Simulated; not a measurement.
# ZrTaO3: a trial structure relaxed

Where does this trial cell of ZrTaO3 go when cell and atoms are let free?

Program: an electronic-structure code. Level of theory: DFT PBE, scalar-relativistic, plane waves, PAW. These are calculated values, not measurements.

## 1. The system as given

It takes space group P6/mmm (No. 191, hexagonal). The conventional cell has a = 3.961 Å, b = 3.961 Å, c = 5.028 Å, α = 90.00°, β = 90.00°, γ = 120.00°. Zr (site symmetry 6/mmm) has 2 Ta at 2.51 Å as nearest neighbours. Ta (site symmetry 6/mmm) has 6 O at 1.98 Å as nearest neighbours. O (site symmetry mmm) is surrounded by 4 O at 1.98 Å and 2 Ta at 1.98 Å.

Structure file:

```cif
data_structure
_symmetry_space_group_name_H-M 'P 1'
_symmetry_Int_Tables_number 1
_cell_length_a 3.9609
_cell_length_b 3.9609
_cell_length_c 5.0279
_cell_angle_alpha 90.000
_cell_angle_beta 90.000
_cell_angle_gamma 120.000
_cell_volume 68.31
loop_
_atom_site_label
_atom_site_type_symbol
_atom_site_fract_x
_atom_site_fract_y
_atom_site_fract_z
_atom_site_occupancy
Zr1 Zr 0.00000 0.00000 0.00000 1
Ta1 Ta 0.00000 0.00000 0.50000 1
O1 O 0.50000 0.00000 0.50000 1
O2 O 0.00000 0.50000 0.50000 1
O3 O 0.50000 0.50000 0.50000 1
```

Recipe of the guess: random cell by space group and Wyckoff sites (P6/mmm, No. 191). Its size is a rough estimate.

## 2. The guess as it stands, on a coarse mesh

Contents of input.yaml:

```yaml
crystal:
  lattice:
    - [3.96089667, 0.0, 0.0]
    - [-1.98044834, 3.43023714, 0.0]
    - [0.0, 0.0, 5.02788121]
  atoms:
    - { symbol: Zr, position: [0.0, 0.0, 0.0] }
    - { symbol: Ta, position: [0.0, 0.0, 0.5] }
    - { symbol: O, position: [0.5, 0.0, 0.5] }
    - { symbol: O, position: [0.0, 0.5, 0.5] }
    - { symbol: O, position: [0.5, 0.5, 0.5] }
basis:
  ecutwfc: 420
kpoints:
  mp_grid: { grid: [6, 6, 4] }
hamiltonian:
  xc: pbe
scf:
  occupations: { method: gaussian, width: 0.1 }
  lower_state_search: "off"
output:
  forces: true
  stress: true
  eigenvalues: true
```

The run is started by

```
dft run input.yaml --threads 1 --pin off --max-ram 2560MiB --backend cpu --events-out ev --progress --plain --runs-dir out
```

Output (excerpt; [...] marks lines left out):

```text
[...]
SCF converged after 10 iterations
Free energy (F): -15808.992322 eV
[...]
E sigma→0 (E₀):  -15808.964976 eV
Entropy (-TS):   -0.054691 eV (-10.938 meV/atom)
Fermi energy:    12.538323 eV
[...]
--- Forces (eV/Å), atoms counted from 1 ---
  atom   1  Zr     0.00000000     0.00000000     0.00000000
  atom   2  Ta     0.00000000    -0.00000000     0.00000000
  atom   3  O      0.00000000    -0.00000000     0.00000000
  atom   4  O      0.00000000    -0.00000000     0.00000000
  atom   5  O      0.00000000     0.00000000     0.00000000
[...]
--- Stress (GPa, compression-positive) ---
       40.489465      -0.000000       0.000000
       -0.000000      40.489465       0.000000
        0.000000       0.000000      33.873787
  P = ⅓ Tr σ = 38.2842 GPa (382.842 kbar)
--- Band table (eV; the first three rows and the last of 21) ---
  k-point 0: bands = ["-55.7268", "-36.9031", "-22.6984", "-22.6232", "-22.6232", "-14.9302", "-14.9302", "-14.7538", "-10.4158", "-5.9849", "-5.9849", "2.9943", "5.6616", "6.3312", "6.3312", "8.4657", "9.3679", "9.3679", "10.3326", "10.6174", "10.6174", "10.7467", "13.2386", "13.2386", [...]
[...]
```

Wall time 2.4 s (1 thread of AMD EPYC 7R43 (Zen 3), shared host); peak memory 0.41 GiB.

The probe gives pressure 38.3 GPa, largest force 0.00 eV/Å, gap on this mesh none (metal). A guess like this is first relaxed loosely on the coarse mesh.

## 3. Spin check on a coarse mesh

input.yaml: that of step 2 with these lines changed.

```diff
@@ -7,3 +7,3 @@
     - { symbol: Zr, position: [0.0, 0.0, 0.0] }
-    - { symbol: Ta, position: [0.0, 0.0, 0.5] }
+    - { symbol: Ta, position: [0.0, 0.0, 0.5], spin: 1.0 }
     - { symbol: O, position: [0.5, 0.0, 0.5] }
@@ -24 +24,4 @@
   eigenvalues: true
+  populations: true
+magnetization:
+  spin_polarized: true
```

The run is started by

```
dft run input.yaml --threads 1 --pin off --max-ram 2560MiB --backend cpu --events-out ev --progress --plain --runs-dir out
```

Output (excerpt; [...] marks lines left out):

```text
[...]
SCF converged after 22 iterations
Magnetization: 1.2192 μB (22.1096 up, 20.8904 down)
Absolute magnetization: 1.2194 μB (∫|ρ↑−ρ↓|, with the PAW one-centre terms)
Spin contamination: 0.0042 ħ² per cell (⟨S²⟩ above its minimum at these occupations)
[...]
       -0.000000      40.350743       0.000000
        0.000000       0.000000      33.955605
  P = ⅓ Tr σ = 38.2190 GPa (382.190 kbar)
--- Band table (eV; the first three rows and the last of 42) ---
[... band rows left out ...]
[...]
--- Löwdin populations: 5 sites ---
  site symbol       q [e]    m [muB]
     0     Zr     11.7284     0.7551
     1     Ta     11.9515     0.1258
     2      O      6.3808     0.1028
     3      O      6.3808     0.1028
     4      O      6.3808     0.1028
  spilling = 0.004131 (of n_electrons = 43.000000)
```

Run time: 9.4 s. Hardware: 1 thread of AMD EPYC 7R43 (Zen 3), shared host; peak memory 0.45 GiB.

By site:

```csv
atom,moment in the atom's sphere (μB),Löwdin electrons
Zr1,0.38,11.73
Ta2,0.04,11.95
O3,0.09,6.38
O4,0.09,6.38
O5,0.09,6.38
```

The Löwdin counts miss 0.18 of the 43 electrons, which the atomic orbitals do not span, so they are no charges.

The same cell is solved with trial moments on Ta. The largest site moment that stays is 0.38 μB and the cell's total 1.22 μB. The workflow keeps spin only above 0.25 μB on a site, so spin is kept from here on.

[end of part 1 of 3]
